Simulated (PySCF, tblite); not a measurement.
**C₃H₁₀N₂SeSi: geometry, infrared bands and NMR shifts**

Aim: predict the infrared bands and NMR shifts of C₃H₁₀N₂SeSi (`C[C@H]1C[Se][Si]1(N)N`).

The runs use tblite 0.8.0 and PySCF 2.14.0, with density-fitted response routines of our own; the level of theory stands in each step. All values are computed, except where a source is named. Atoms count from 0, in the outputs and in this text.

## (1) The starting structure

17 atoms, charge 0, multiplicity 1; geometry from: force field or distance geometry start.

Bonds of the start (Å): C0–C1 1.51, C1–C2 1.51, C2–Se3 1.94, Se3–Si4 2.26, Si4–N5 1.72, Si4–N6 1.79, Si4–C1 1.88, C0–H7 1.11, C0–H8 1.11, C0–H9 1.11, C1–H10 1.10, C2–H11 1.12, C2–H12 1.11, N5–H13 1.01, N5–H14 1.01, N6–H15 1.04, N6–H16 1.06.

## (2) Geometry optimisation with GFN2-xTB

Job settings and geometry (Å):

```
{"job": {"kind": "relax", "xc": "GFN2-xTB", "basis": "xTB"}, "charge": 0, "multiplicity": 1}
C     -1.317800    -0.789600    -0.957100
C     -0.671100     0.516200    -0.572500
C     -1.320300     1.165800     0.627100
Se     0.278100     2.106800     1.204800
Si     0.953700     0.147500     0.301300
N      0.967500    -1.219800     1.343300
N      2.291000     0.242800    -0.880800
H     -2.276000    -0.913600    -0.417100
H     -1.514000    -0.735100    -2.045400
H     -0.626500    -1.618100    -0.702900
H     -0.572400     1.262700    -1.381100
H     -2.078200     1.902600     0.263100
H     -1.780500     0.491700     1.376000
H      0.703700    -1.127000     2.318700
H      1.243800    -2.126800     1.000800
H      2.721900     1.191700    -0.917000
H      2.990200    -0.486000    -0.571200
```

Command:

```bash
> OMP_NUM_THREADS=1 python probes_run.py task.json out
```

This one command runs all jobs of the session in turn.

Output:

```text
step      E/eV     max force
  0    -605.95512    2.030
  1    -606.24127    1.383
  2    -606.40733    0.899
  3    -606.48895    1.027
  4    -606.59518    0.464
  5    -606.62338    0.445
  6    -606.65471    0.364
  7    -606.67023    0.376
  8    -606.68346    0.293
  9    -606.69338    0.229
 10    -606.70231    0.227
 11    -606.71090    0.247
 12    -606.72054    0.238
 13    -606.73211    0.320
 14    -606.74376    0.348
 15    -606.75262    0.265
 16    -606.75977    0.174
 17    -606.76676    0.213
 18    -606.77368    0.257
 19    -606.77913    0.216
 20    -606.78238    0.127
 21    -606.78442    0.112
 22    -606.78628    0.096
 23    -606.78814    0.114
 24    -606.78966    0.112
 25    -606.79102    0.125
 26    -606.79252    0.095
 27    -606.79417    0.108
 28    -606.79592    0.102
 29    -606.79782    0.116
 30    -606.80012    0.147
 31    -606.80335    0.147
 32    -606.80767    0.184
 33    -606.81295    0.185
 34    -606.81833    0.216
 35    -606.82273    0.260
 36    -606.82566    0.238
 37    -606.82801    0.224
 38    -606.82997    0.111
 39    -606.83112    0.088
 40    -606.83224    0.085
 41    -606.83313    0.078
 42    -606.83406    0.074
 43    -606.83494    0.064
 44    -606.83590    0.062
 45    -606.83681    0.089
 46    -606.83768    0.096
 47    -606.83865    0.086
 48    -606.83988    0.089
 49    -606.84157    0.106
 50    -606.84344    0.109
 51    -606.84573    0.118
 52    -606.84756    0.093
 53    -606.84870    0.074
 54    -606.84964    0.072
 55    -606.85042    0.069
 56    -606.85118    0.078
 57    -606.85214    0.092
 58    -606.85344    0.099
 59    -606.85549    0.120
 60    -606.85756    0.134
 61    -606.85999    0.133
 62    -606.86229    0.217
 63    -606.86504    0.143
 64    -606.86780    0.135
 65    -606.87120    0.128
 66    -606.87318    0.141
 67    -606.87676    0.143
 68    -606.88110    0.160
 69    -606.88667    0.207
 70    -606.87130    0.703
 71    -606.89406    0.152
 72    -606.89702    0.155
 73    -606.90293    0.282
 74    -606.90713    0.149
 75    -606.91281    0.148
 76    -606.93092    0.140
 77    -606.93449    0.346
 78    -606.93983    0.170
 79    -606.94239    0.121
 80    -606.94763    0.187
 81    -606.94968    0.131
 82    -606.95133    0.099
 83    -606.95288    0.084
 84    -606.95471    0.092
 85    -606.95568    0.088
 86    -606.95638    0.075
 87    -606.95732    0.055
 88    -606.95846    0.084
 89    -606.95958    0.074
 90    -606.96027    0.069
 91    -606.96074    0.050
 92    -606.96115    0.051
 93    -606.96166    0.050
 94    -606.96209    0.051
 95    -606.96247    0.052
 96    -606.96275    0.051
 97    -606.96300    0.042
 98    -606.96318    0.030
 99    -606.96333    0.024
100    -606.96344    0.026
101    -606.96354    0.026
102    -606.96365    0.027
103    -606.96375    0.025
104    -606.96386    0.024
105    -606.96394    0.023
106    -606.96401    0.024
107    -606.96406    0.020
108    -606.96412    0.018
109    -606.96418    0.022
110    -606.96427    0.029
111    -606.96440    0.038
112    -606.96457    0.041
113    -606.96476    0.037
114    -606.96492    0.029
115    -606.96502    0.024
116    -606.96508    0.020
117    -606.96512    0.021
118    -606.96516    0.020
119    -606.96520    0.019
120    -606.96523    0.017
121    -606.96525    0.011
122    -606.96527    0.008
```

Along the way: (not every step is listed)

```
step  energy from step 0 (eV)  largest force (eV/Å)
   0                   0.0000                2.0299
   1                  -0.2862                1.3828
   2                  -0.4522                0.8988
   3                  -0.5338                1.0265
   4                  -0.6401                0.4635
   5                  -0.6683                0.4451
   6                  -0.6996                0.3640
   7                  -0.7151                0.3764
   8                  -0.7283                0.2932
  18                  -0.8186                0.2570
  28                  -0.8408                0.1018
  38                  -0.8749                0.1114
  48                  -0.8848                0.0886
  58                  -0.8983                0.0989
  68                  -0.9260                0.1602
  78                  -0.9847                0.1696
  88                  -1.0033                0.0842
  98                  -1.0081                0.0302
 108                  -1.0090                0.0185
 117                  -1.0100                0.0214
 118                  -1.0100                0.0202
 119                  -1.0101                0.0193
 120                  -1.0101                0.0167
 121                  -1.0101                0.0107
 122                  -1.0102                0.0081
```

Distances of close pairs at the start and the end, largest changes first:

```
   bond  before (Å)  after (Å)  change (Å)
Se3–Si4       2.261      2.330      +0.069
 Si4–N6       1.787      1.721      -0.067
 N6–H16       1.056      1.006      -0.050
 C2–Se3       1.943      1.987      +0.044
 N6–H15       1.043      1.007      -0.036
 C1–Si4       1.881      1.917      +0.036
 C2–H11       1.118      1.089      -0.029
  C1–C2       1.511      1.536      +0.025
```

The next job starts from the end point, and lists it.

## (3) Infrared spectrum with GFN2-xTB

Job settings and geometry (Å):

```
{"job": {"kind": "ir", "xc": "GFN2-xTB", "basis": "xTB"}, "charge": 0, "multiplicity": 1}
C     -1.522048    -0.785692    -0.903753
C     -0.672884     0.413771    -0.515723
C     -1.321874     1.281906     0.572206
Se     0.218706     1.817331     1.707441
Si     1.010965     0.101203     0.345302
N      1.375084    -1.286337     1.289361
N      2.340891     0.286434    -0.730746
H     -2.489902    -0.466326    -1.289636
H     -1.020004    -1.366651    -1.674560
H     -1.693828    -1.431556    -0.044262
H     -0.516116     1.025765    -1.408280
H     -1.847939     2.161198     0.203457
H     -2.004253     0.704837     1.197483
H      0.785393    -1.515639     2.072119
H      1.710281    -2.114407     0.827991
H      2.388192     1.121208    -1.291845
H      3.252338     0.064985    -0.366465
```

Output:

```text
mode    cm-1     km/mol
  1      61.0      1.25
  2      99.3      0.88
  3     130.4      4.76
  4     161.3      2.34
  5     183.9      4.68
  6     204.0     10.02
  7     210.5     11.59
  8     228.4      1.30
  9     274.5      8.53
 10     317.1      7.28
 11     350.5     63.63
 12     405.9     12.32
 13     450.1    195.26
 14     562.6    292.54
 15     586.7     60.15
 16     648.5     17.12
 17     783.8     67.47
 18     800.9     11.71
 19     819.4      9.02
 20     902.1    263.70
 21     929.8     70.87
 22     941.2    118.68
 23     994.6     13.32
 24    1038.0     24.33
 25    1117.8      2.11
 26    1131.5      0.27
 27    1190.8     32.33
 28    1234.7      6.13
 29    1300.3      1.78
 30    1411.7      0.62
 31    1458.1      1.59
 32    1483.9     74.23
 33    1501.2     47.28
 34    1502.6      4.68
 35    1507.2      3.17
 36    2939.3     24.28
 37    2965.6     31.24
 38    2987.8     25.54
 39    3004.4     43.76
 40    3018.7     43.35
 41    3030.0     25.66
 42    3477.1     13.68
 43    3477.9      3.77
 44    3516.4      0.80
 45    3522.7      3.18
```

Which atoms move in the most intense modes:

```
cm⁻¹  km/mol                                  atoms
 350    63.6                               Si4 53 %
 450   195.3            H13 43 %, H14 31 %, N5 21 %
 563   292.5            H16 38 %, H15 37 %, N6 21 %
 784    67.5  H14 37 %, H13 31 %, N5 11 %, H16 10 %
 902   263.7   Si4 34 %, N6 24 %, H16 13 %, N5 11 %
 930    70.9             H8 19 %, C2 18 %, Si4 13 %
 941   118.7                      Si4 30 %, N5 21 %
1484    74.2            H13 43 %, H14 41 %, N5 11 %
```

## (4) Nuclear shieldings: PBE0/pcSseg-1

Settings changed since step 3:

```diff
@@ -1,2 +1,2 @@
-{"job": {"kind": "ir", "xc": "GFN2-xTB", "basis": "xTB"}, "charge": 0, "multiplicity": 1}
+{"job": {"kind": "nmr", "xc": "PBE0", "basis": "pcSseg-1"}, "charge": 0, "multiplicity": 1}
 C     -1.522048    -0.785692    -0.903753
```

With the program's defaults for keys left out, this is: GIAO PBE0/pcSseg-1 NMR shielding, non-relativistic, gas phase.

Output:

```text
coarse grid: 64248 points
cycle   1  E = -2919.9244994953  dE = -2.815e-01  |g| = 8.587e-01  |ddm| = 3.930e+00
cycle   2  E = -2919.8972800426  dE =  2.722e-02  |g| = 7.777e-01  |ddm| = 1.012e+00
cycle   3  E = -2920.0031087133  dE = -1.058e-01  |g| = 1.827e-01  |ddm| = 7.092e-01
cycle   4  E = -2920.0104772107  dE = -7.368e-03  |g| = 3.262e-02  |ddm| = 2.165e-01
cycle   5  E = -2920.0107758799  dE = -2.987e-04  |g| = 1.418e-02  |ddm| = 5.705e-02
cycle   6  E = -2920.0108131328  dE = -3.725e-05  |g| = 1.614e-03  |ddm| = 1.344e-02
cycle   7  E = -2920.0108134330  dE = -3.002e-07  |g| = 1.082e-03  |ddm| = 2.420e-03
final grid: 134328 points
cycle   8  E = -2920.0108719328  dE =  4.013e-07  |g| = 1.744e-03  |ddm| = 3.484e-03
cycle   9  E = -2920.0108706314  dE =  1.301e-06  |g| = 2.814e-03  |ddm| = 4.477e-03
cycle  10  E = -2920.0108727505  dE = -2.119e-06  |g| = 1.304e-04  |ddm| = 2.774e-03
cycle  11  E = -2920.0108727529  dE = -2.345e-09  |g| = 7.894e-06  |ddm| = 1.215e-04
cycle  12  E = -2920.0108727529  dE = -9.550e-12  |g| = 6.102e-06  |ddm| = 1.541e-05
converged SCF energy = -2920.0108727529

GIAO shielding tensors (ppm)
atom      isotropic    diamagn.    paramagn.     s11        s22        s33       span
  0 C      167.506     246.059     -78.552    152.070    163.187    187.261     35.191
  1 C      139.851     254.946    -115.095     85.555    161.778    172.221     86.666
  2 C      159.289     248.971     -89.682    142.268    153.110    182.488     40.220
  3 Se    1625.432    3005.086   -1379.654    933.094   1768.405   2174.798   1241.704
  4 Si     348.665     878.213    -529.548    288.297    320.743    436.956    148.659
  5 N      238.821     319.539     -80.718    197.237    249.954    269.271     72.035
  6 N      227.654     316.958     -89.304    197.612    229.336    256.013     58.401
  7 H       30.668      29.529       1.139     25.984     27.959     38.060     12.076
  8 H       30.657      30.293       0.364     25.605     28.179     38.186     12.581
  9 H       30.566      31.156      -0.590     26.547     30.163     34.987      8.440
 10 H       29.012      33.774      -4.761     26.829     28.121     32.088      5.259
 11 H       29.011      30.814      -1.803     23.878     26.838     36.317     12.439
 12 H       29.430      31.842      -2.412     24.500     27.995     35.795     11.294
 13 H       30.739      31.428      -0.689     23.406     27.705     41.107     17.702
 14 H       30.773      31.147      -0.375     23.539     25.955     42.825     19.285
 15 H       30.875      30.815       0.060     23.744     27.754     41.128     17.384
 16 H       30.679      28.966       1.712     23.446     27.140     41.450     18.005
```

It took 49 s on 1 thread of Arm Neoverse V1, shared host; peak memory 0.82 GiB.

The references, computed at this level on geometries of the same kind, shield at (ppm): 1H TMS 31.72, 13C TMS 186.9, 29Si TMS 349.2, 15N NH3 267.7, 77Se Me2Se 1758. Their shielding less the atom's gives the shift. The references are single molecules in the gas phase, so shifts against H2O, NH3, PH3, H3PO4 or CFCl3 are not on the usual liquid scales and can be off by tens of ppm. Atoms listed in one row are averaged.

```
     atoms                                         environment  σ (ppm)  δ (ppm)
        C1                                 sp3 CH bonded to Si    139.9     47.1
        C2                                sp3 CH2 bonded to Se    159.3     27.6
        C0                                       methyl carbon    167.5     19.4
       H11                 hydrogen on an sp3 CH2 bonded to Se    29.01     2.71
       H10                  hydrogen on an sp3 CH bonded to Si    29.01     2.70
       H12                 hydrogen on an sp3 CH2 bonded to Se    29.43     2.29
H7, H8, H9                         hydrogen on a methyl carbon    30.63     1.09
  H13, H14                 hydrogen on a nitrogen bonded to Si    30.76     0.96
  H15, H16                 hydrogen on a nitrogen bonded to Si    30.78     0.94
       Se3      selenium bonded to C, Si, in a 4-membered ring     1625      133
       Si4  silicon bonded to C, 2 N, Se, in a 4-membered ring    348.7      0.5
        N6                          nitrogen bonded to Si, 2 H    227.7     40.1
        N5                          nitrogen bonded to Si, 2 H    238.8     28.9
```

Charges from the same density, by scheme (e):

```
atoms  Mulliken    IAO  Hirshfeld  ESP fit
   C0     -0.22  -0.41      -0.12    -0.42
   C1     -0.62  -0.40      -0.12    -0.01
   C2     -0.18  -0.35      -0.09    -0.38
  Se3     -0.48  -0.22      -0.13    -0.30
  Si4      1.16   1.14       0.40     0.74
   N5     -0.61  -0.84      -0.31    -0.91
   N6     -0.61  -0.84      -0.32    -0.95
```

Mayer bond orders: C0–C1 1.04, C1–C2 0.97, C2–Se3 1.01, Se3–Si4 0.84, Si4–N5 1.09, Si4–N6 1.08, Si4–C1 0.80.

Ring of atoms C1, C2, Se3, Si4: NICS(0) -4.7, NICS(1) -2.2, NICS(1)zz 5.0 ppm (means of both faces).

The fields below are evaluated on a grid from the run's orbitals.

Frontier orbitals at PBE0/pcSseg-1, with the share of their density that lies nearest to each atom:

```
orbital  energy (eV)                     lies on
   HOMO        -6.06                    Se3 80 %
   LUMO         0.43  Se3 42 %; C2 16 %; Si4 9 %
```

ELF in a plane through or near 5 of the atoms.

Ten even steps from ' ' (0.00) to '@' (1.00):
```
                                                        
                                                        
                                                        
                                                        
                ==++--                                  
              ::##%%##..    ..--::                      
          ::::--%%@@##..    ++@@%%--                    
        **%%####**##**..  ..%%@@@@##..                  
      ..@@@@@@@@::..%%==::==##%%@@**..                  
        ##@@@@%%##%%%%==--****==**++..::----            
        ..======++##**--::++==**%%##**@@@@@@**          
                ..::..........++++..%%@@@@@@@@..        
                            ..++==..**@@@@@@##          
                            ..==****====++++..          
                              ..--==::..                
                                ......                  
                                                        
                                                        
                                                        
                                                        
```
The map spans 11.5 Å across and 8.9 Å up, centred on the molecule. Atoms in the plane (x, y in Å): C0 (1.5, -0.9), N6 (-2.2, 0.8), H7 (2.5, -0.8), H10 (0.8, 1.1), H16 (-3.1, 0.7).

On the surface of density 0.002 e/bohr³ the electrostatic potential runs from -1.17 V near Se3 to 1.60 V near H14.

## (5) What came out

| quantity | value |
| --- | --- |
| strongest single infrared mode (GFN2-xTB) | 563 cm⁻¹, 293 km/mol |
| zero-point energy (GFN2-xTB) | 84.2 kcal/mol |
| 13C shifts against TMS (PBE0/pcSseg-1) | 47.1, 27.6, 19.4 ppm |
| 1H shifts against TMS (PBE0/pcSseg-1, means over atoms taken as alike) | 2.71, 2.70, 2.29, 1.09, 0.96, 0.94 ppm |
| 77Se shifts against Me2Se (PBE0/pcSseg-1) | 133 ppm |
| 29Si shifts against TMS (PBE0/pcSseg-1) | 0.5 ppm |
| 15N shifts against NH3 (PBE0/pcSseg-1) | 40.1, 28.9 ppm |
| surface potential, least and greatest | -1.17 V and 1.60 V |

What this shows: The optimisation took 122 steps and gained 1.010 eV; among the close pairs (by a distance rule), Se3–Si4 changed most, from 2.261 to 2.330 Å. All 45 modes are real, so the xTB geometry is a minimum. The strongest single mode, at 563 cm⁻¹, moves mainly H16 and H15. Unscaled tight-binding wavenumbers are off by several per cent, some by more. Its intensities can rank the bands wrongly. At PBE0/pcSseg-1: Shielding is most anisotropic at Se3 (span 1242 ppm, paramagnetic term -1380 ppm). Spin-orbit coupling is left out, which matters for shieldings and couplings at and beside the heavy atoms.
